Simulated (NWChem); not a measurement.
System: C₂HF₃; SMILES FC=C(F)F

Program: NWChem. Pople sets run with spherical d functions. Each level has its own optimisation. Computed dipoles belong to the equilibrium geometry; the measured one is vibrationally averaged.

Measured dipole moment: 1.40 D (NIST CCCBDB, as tabulated in the package chemicals).

| level | dipole moment (D) | computed − measured |
|---|---|---|
| Hartree-Fock/STO-3G | 0.89 | -0.51 |
| Hartree-Fock/3-21G | 1.75 | +0.35 |
| Hartree-Fock/6-31G* | 1.43 | +0.03 |
| B3LYP/6-31G* | 1.16 | -0.24 |
| LDA (Slater exchange, VWN5)/def2-SVP | 1.03 | -0.37 |
| PBE/def2-SVP | 1.05 | -0.35 |
| BLYP/def2-SVP | 1.07 | -0.33 |
| PBE0/def2-SVP | 1.18 | -0.22 |
